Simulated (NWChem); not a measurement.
Species: C$_{2}$H$_{2}$ClF; SMILES C=C(F)Cl

Results from NWChem. The geometry was optimised at PBE0/def2-SVP.

Q: Order these by “orbital gap (eV)”, lowest first: OLYP/def2-TZVP; LC-wPBE (HJS exchange hole, range parameter 0.4 per bohr)/def2-TZVP; B97-2/def2-TZVP.

A: OLYP/def2-TZVP (5.31), B97-2/def2-TZVP (7.18), LC-wPBE (HJS exchange hole, range parameter 0.4 per bohr)/def2-TZVP (12.55)
